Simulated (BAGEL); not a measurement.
**CH2Se (methaneselone) at 5 levels**

Aim: a comparison of 5 runs (HF/STO-3G, CASPT2(12,10)/6-31G*, NEVPT2(12,10)/6-31G*, NEVPT2(12,10)/def2-TZVPP, FCI/STO-3G) of CH2Se (methaneselone). 

The results are computed with BAGEL 1.2.2.

4 further runs of the same task are left out: 4 that didn't finish.

### Step 1. Starting point

The species is CH2Se (4 atoms), meant as a singlet with charge 0. SMILES: `C=[Se]`. One bond was lengthened or shortened from a relaxed shape.

Bond lengths: C1–Se2 1.741 Å, C1–H3 1.250 Å, C1–H4 1.087 Å. Angles: Se2–C1–H3 121.8°, Se2–C1–H4 121.8°, H3–C1–H4 116.4°.

### Step 2. The energy at HF/STO-3G (density fitting with cc-pvqz-jkfit) (run 1)

Contents of job.json:

```json
{ "bagel": [

{
  "title": "molecule",
  "basis": "sto-3g",
  "df_basis": "cc-pvqz-jkfit",
  "angstrom": "true",
  "geometry": [
    { "atom": "C", "xyz": [      -0.060894,       0.120477,      -0.070371 ] },
    { "atom": "Se", "xyz": [       1.452656,       0.441287,       0.726989 ] },
    { "atom": "H", "xyz": [      -0.586530,      -1.013730,      -0.053570 ] },
    { "atom": "H", "xyz": [      -0.599594,       0.895687,      -0.609601 ] }
  ]
},

{
  "title": "hf"
},

{
  "title": "print",
  "file": "orbitals.molden",
  "orbitals": "true"
}

]}
```

Launch:

```
$ BAGEL_NUM_THREADS=1 BAGEL job.json > job.out
```

The program printed:

```text
* using 1 threads per process

  ===============================================================
  ===============================================================

  *** Geometry ***

  { "atom" : "C", "xyz" : [     -0.115073,      0.227669,     -0.132982 ] },
  { "atom" : "Se", "xyz" : [      2.745122,      0.833912,      1.373810 ] },
  { "atom" : "H", "xyz" : [     -1.108381,     -1.915672,     -0.101233 ] },
  { "atom" : "H", "xyz" : [     -1.133068,      1.692603,     -1.151979 ] },

  Number of auxiliary basis functions:      426

  Since a DF basis is specified, we compute 2- and 3-index integrals:
    o Being stored without compression. Storage requirement is 0.002 GB

  Number of basis functions:       25
  Number of electrons      :       42

    * METHOD: MOLECULE                             0.10

  *** RHF ***

  === Nuclear Repulsion ===
    81.8280145497

      * DIIS with orbital gradients will be used.

  === RHF iteration (sto-3g) ===
      0      -2411.91639275          0.02176282           0.01
      1      -2411.96532612          0.01866493           0.01
      2      -2412.02729638          0.00110431           0.01
      3      -2412.02779488          0.00022759           0.01
      4      -2412.02782852          0.00010889           0.01
      5      -2412.02783569          0.00002584           0.01
      6      -2412.02783608          0.00000152           0.01
      7      -2412.02783608          0.00000030           0.01
      8      -2412.02783608          0.00000003           0.01
      9      -2412.02783608          0.00000001           0.01
    * SCF iteration converged.

    * Permanent dipole moment:
           (    0.655372,     0.132447,     0.347122) a.u.

    * METHOD: HF                                   0.16

    * METHOD: PRINT                                0.00

  ===============================================================
```

Wall time 0.5 s (1 thread of Arm Neoverse V2, shared host); peak memory 0.081 GiB.

### Step 3. A single-point energy at CASPT2(12,10)/6-31G(d) (density fitting with cc-pvqz-jkfit, spherical functions) (run 2)

Contents of calc.json:

```json
{ "bagel": [

{
  "title": "molecule",
  "basis": "6-31gs.json",
  "df_basis": "cc-pvqz-jkfit",
  "angstrom": true,
  "geometry": [
    { "atom": "C", "xyz": [      -0.060894,       0.120477,      -0.070371 ] },
    { "atom": "Se", "xyz": [       1.452656,       0.441287,       0.726989 ] },
    { "atom": "H", "xyz": [      -0.586530,      -1.013730,      -0.053570 ] },
    { "atom": "H", "xyz": [      -0.599594,       0.895687,      -0.609601 ] }
  ]
},

{
  "title": "hf"
},

{
  "title": "casscf",
  "nstate": 1,
  "nact": 10,
  "nclosed": 15,
  "maxiter": 200,
  "natocc": true
},

{
  "title": "print",
  "file": "orbitals.molden",
  "orbitals": true
},

{
  "title": "smith",
  "method": "caspt2",
  "ms": true,
  "xms": true,
  "sssr": true,
  "shift": 0.0,
  "ncore": 10
}

]}
```

The basis set 6-31G* is read from a file made from the Basis Set Exchange's data (not shown).

Launch:

```
$ BAGEL_NUM_THREADS=1 BAGEL calc.json > calc.out
```

The program printed:

```text
* using 1 threads per process

  ===============================================================
  ===============================================================

  *** Geometry ***

  { "atom" : "C", "xyz" : [     -0.115073,      0.227669,     -0.132982 ] },
  { "atom" : "Se", "xyz" : [      2.745122,      0.833912,      1.373810 ] },
  { "atom" : "H", "xyz" : [     -1.108381,     -1.915672,     -0.101233 ] },
  { "atom" : "H", "xyz" : [     -1.133068,      1.692603,     -1.151979 ] },

  Number of auxiliary basis functions:      426

  Since a DF basis is specified, we compute 2- and 3-index integrals:
    o Being stored without compression. Storage requirement is 0.009 GB

  Number of basis functions:       50
  Number of electrons      :       42

[... 15 lines left out ...]
    * SCF iteration converged.
[... 1 line left out ...]
    * Permanent dipole moment:
[... 22 lines left out ...]
    * Second-order optimization converged. *
[... 11 lines left out ...]
     * ci vector, state   0, <S^2> = -0.0000
[... 7 lines left out ...]
    * METHOD: PRINT                                0.01

  === SMITH program ===

    * freezing 10 orbitals

    * Approximate memory requirement for SMITH calulation per MPI process:
      o Storage requirement for T-amplitude, lambda, and residual is 0.00 GB
      o Storage requirement for MO integrals is 0.00 GB
    * Calculating and saving rdm4f

    * Zeroth order energy : state  0       -6.9998683135

    * CASPT2 iteration is performed using redundant basis

      ---- iteration ----

        0    -0.28651963     0.00743375      0.21
        1    -0.28783497     0.00092721      0.21
        2    -0.28786825     0.00011526      0.21
        3    -0.28786859     0.00001488      0.22
        4    -0.28786860     0.00000239      0.22
        5    -0.28786860     0.00000035      0.21

      -------------------

    * CASPT2 energy : state  0    -2438.9117583335
        reference weight              0.9331884258

    * METHOD: SMITH                               11.26

  ===============================================================
```

Wall time 27 s (1 thread of Arm Neoverse V2, shared host); peak memory 5.1 GiB.

Runs 3 to 4 aren't shown in full; the table further down has their settings and results.

### Step 4. A single-point energy at FCI/STO-3G (density fitting with cc-pvqz-jkfit) (run 5)

Contents of input.json:

```json
{ "bagel" : [

{
  "title" : "molecule",
  "basis" : "sto-3g",
  "df_basis" : "cc-pvqz-jkfit",
  "angstrom" : true,
  "geometry" : [
    { "atom" : "C", "xyz" : [      -0.060894,       0.120477,      -0.070371 ] },
    { "atom" : "Se", "xyz" : [       1.452656,       0.441287,       0.726989 ] },
    { "atom" : "H", "xyz" : [      -0.586530,      -1.013730,      -0.053570 ] },
    { "atom" : "H", "xyz" : [      -0.599594,       0.895687,      -0.609601 ] }
  ]
},

{ "title" : "hf" },

{ "title" : "fci", "nstate" : 1, "ncore" : 10 }

]}
```

Launch:

```
$ BAGEL_NUM_THREADS=1 BAGEL input.json > input.out
```

The program printed:

```text
* using 1 threads per process

  ===============================================================
  ===============================================================

  *** Geometry ***

  { "atom" : "C", "xyz" : [     -0.115073,      0.227669,     -0.132982 ] },
  { "atom" : "Se", "xyz" : [      2.745122,      0.833912,      1.373810 ] },
  { "atom" : "H", "xyz" : [     -1.108381,     -1.915672,     -0.101233 ] },
  { "atom" : "H", "xyz" : [     -1.133068,      1.692603,     -1.151979 ] },

  Number of auxiliary basis functions:      426

  Since a DF basis is specified, we compute 2- and 3-index integrals:
    o Being stored without compression. Storage requirement is 0.002 GB

  Number of basis functions:       25
  Number of electrons      :       42

    * METHOD: MOLECULE                             0.10

  *** RHF ***

  === Nuclear Repulsion ===
    81.8280145497

      * DIIS with orbital gradients will be used.

  === RHF iteration (sto-3g) ===
      0      -2411.91639275          0.02176282           0.01
      1      -2411.96532612          0.01866493           0.01
      2      -2412.02729638          0.00110431           0.01
[... 6 lines of this table left out ...]
      9      -2412.02783608          0.00000001           0.01
    * SCF iteration converged.

    * Permanent dipole moment:
           (    0.655372,     0.132447,     0.347122) a.u.

    * METHOD: HF                                   0.16

  ---------------------------
        FCI calculation
  ---------------------------

  Performs exactly the same way as Knowles & Handy 1984 CPL

  o alpha-beta strings
      length:          2730
  o size of the space
      determinant space:  1863225
      spin-adapted space: 496860

  o single displacement lists (alpha)
      length:         75075
  o single displacement lists (beta)
      length:         75075

     guess   0:   closed 11111111111....      open ...............

  === FCI iteration ===

      0  0     -2412.02783608     3.21e-04      4.58
      1  0     -2412.14091317     1.52e-04      4.27
      2  0     -2412.16086804     6.87e-05      4.23
[... 15 lines of this table left out ...]
     18  0 *   -2412.16528256     4.12e-11      4.73

     * ci vector, state   0, <S^2> = 0.0000
       22222222222....    -0.9338567888
       222222222.22...     0.2485746997

    * METHOD: FCI                                 95.11

  ===============================================================
```

Run time: 96 s. Hardware: 1 thread of Arm Neoverse V2, shared host; peak memory 4 GiB.

### Step 5. Overview of the runs

```
run                                                                           level  iteration cap  active rule   energy (Eh)  wall time
  1                                  HF/STO-3G (density fitting with cc-pvqz-jkfit)              –            –  -2412.027836      0.5 s
  2  CASPT2(12,10)/6-31G* (density fitting with cc-pvqz-jkfit, spherical functions)            200      valence  -2438.911758       27 s
  3  NEVPT2(12,10)/6-31G* (density fitting with cc-pvqz-jkfit, spherical functions)            200      valence  -2438.896606      2 min
  4                   NEVPT2(12,10)/def2-TZVPP (density fitting with cc-pvqz-jkfit)            200      valence  -2439.255019      2 min
  5                                 FCI/STO-3G (density fitting with cc-pvqz-jkfit)              –            –  -2412.165283       96 s
```

### Step 6. Summary of results

| quantity | value |
| --- | --- |
| run 5: total energy | -2412.16528 Eh |

What this shows: Against full CI in this basis: HF +137.4 mEh. In runs 1, 5 the basis is minimal, so the values are rough. All runs together took 6 min, the longest 2 min.
